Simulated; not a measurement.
Run this with the program through its Python package and show what comes out.

`bde.py`:
```python
# -*- coding: utf-8 -*-
"""Cost of removing each kind of hydrogen from C4H7F, fragments frozen."""

import dft as az


def energy_of(molecule, charge=0, unpaired=0):
    calc = molecule.calculation().basis(gaussian="def2-SVP").functional("b3lyp")
    if charge:
        calc = calc.charge(charge)
    if unpaired:
        calc = calc.spin("collinear", total=unpaired)
    return calc.run(threads=1).report["free_energy_ev"]

def without(molecule, index):
    rest = az.Crystal.molecule()
    for i, site in enumerate(molecule.cartesian_sites):
        if i != index:
            rest = rest.atom(site.symbol, site.position_ang)
    return rest


def main():
    mol = (
        az.Crystal.molecule()
        .atom("C", (-1.3591, 0.4003, -0.4699))
        .atom("C", (-0.4299, 0.2572, 0.7323))
        .atom("C", (0.7226, -0.66, 0.4286))
        .atom("C", (1.7068, -0.3014, -0.4018))
        .atom("F", (2.7408, -1.1503, -0.6375))
        .atom("H", (-2.2195, 1.0477, -0.1984))
        .atom("H", (-0.8232, 0.8663, -1.3239))
        .atom("H", (-1.746, -0.5946, -0.778))
        .atom("H", (-1.0092, -0.1624, 1.5826))
        .atom("H", (-0.0487, 1.2562, 1.036))
        .atom("H", (0.77, -1.6261, 0.9225))
        .atom("H", (1.6955, 0.6671, -0.8925))
    )

    whole = energy_of(mol, 0)
    hydrogen = energy_of(az.Crystal.molecule().atom("H", (0, 0, 0)), 0, 1)
    print(f"E(molecule) = {whole:.5f} eV, E(H) = {hydrogen:.5f} eV")
    for index in [7, 9, 10]:
        radical = energy_of(without(mol, index), 0, 1)
        print(f"H{index}: homolysis {23.060548 * (radical + hydrogen - whole):.1f} kcal/mol")


if __name__ == "__main__":
    main()
```

```console
$ python bde.py
E(molecule) = -6973.15281 eV, E(H) = -13.63995 eV
H7: homolysis 114.3 kcal/mol
H9: homolysis 105.5 kcal/mol
H10: homolysis 118.1 kcal/mol
```

Reading the output:
- Total energies depend on the basis set; only differences at equal settings carry meaning.
- The geometry is a force-field or estimated start, not a minimum of this method, and the basis set is short of its limit. All parts are taken at fixed geometry, without zero-point energy.
- b3lyp holds the VWN-RPA fit, as in Gaussian; the form of ORCA and Turbomole is b3lyp5.
- It ran for 24 s on 1 thread of Intel(R) Xeon(R) Platinum 8375C CPU @ 2.90GHz (Ice Lake), on a shared host, peak memory 0.31 GiB.

(A comment or docstring line of the script was reworded after the run, the code is as it ran; lines on the test bed's own set-up are left out of the output.)
